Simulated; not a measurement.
# InBi: the cost of one run

Computed with an electronic-structure code (DFT PBE, scalar-relativistic, plane waves, PAW, unless a step's input says otherwise).

The COD entry's cell or inner coordinates are ideal or old and differ from later refinements, so a difference from it is no clean test against experiment.

## 1. Starting point

Symmetry: P4/nmm, No. 129, tetragonal system. The conventional cell has a = 4.972 Å, b = 4.972 Å, c = 4.830 Å, α = 90.00°, β = 90.00°, γ = 90.00°. In (site symmetry -4m2) has 4 Bi at 3.11 Å and 4 In at 3.52 Å as nearest neighbours. Bi (site symmetry 4mm) has 4 In at 3.11 Å as nearest neighbours.

As a file:

```xyz
4
Lattice="4.9720 0.0000 0.0000 0.0000 4.9720 0.0000 0.0000 0.0000 4.8300" Properties=species:S:1:pos:R:3 pbc="T T T"
In    0.0000    0.0000    0.0000
In    2.4860    2.4860    0.0000
Bi    0.0000    2.4860    1.8620
Bi    2.4860    0.0000    2.9680
```

Source of the structure: the Crystallography Open Database.

(A quick probe on a coarse mesh, which set the mesh and smearing, is not shown.)

## 3. Relaxing cell and atoms

Input file input.yaml:

```yaml
crystal:
  lattice:
    - [4.9720001843, 0.0, 0.0]
    - [0.0, 4.9720001843, 0.0]
    - [0.0, 0.0, 4.830000179]
  atoms:
    - { symbol: In, position: [0.0, 0.0, 0.0] }
    - { symbol: In, position: [0.5, 0.5, 0.0] }
    - { symbol: Bi, position: [0.0, 0.5, 0.3855] }
    - { symbol: Bi, position: [0.5, 0.0, 0.6145] }
basis:
  ecutwfc: 420
kpoints:
  mp_grid: { grid: [8, 8, 10] }
hamiltonian:
  xc: pbe
scf:
  occupations: { method: gaussian, width: 0.1 }
output:
  forces: true
  stress: true
  eigenvalues: true
relax:
  adjacent_minimum: "off"
  f_tol: 0.005
  max_steps: 80
  cell: { stress_tol: 0.05 }
```

Command:

```sh
$ dft run input.yaml --threads 4 --pin off --max-ram 10240MiB --backend cpu --events-out ev --progress --plain --runs-dir out
```

What time and memory should one allow on 4 threads of Arm Neoverse V1, shared host?

About 39 s, with a peak of 0.66 GiB.
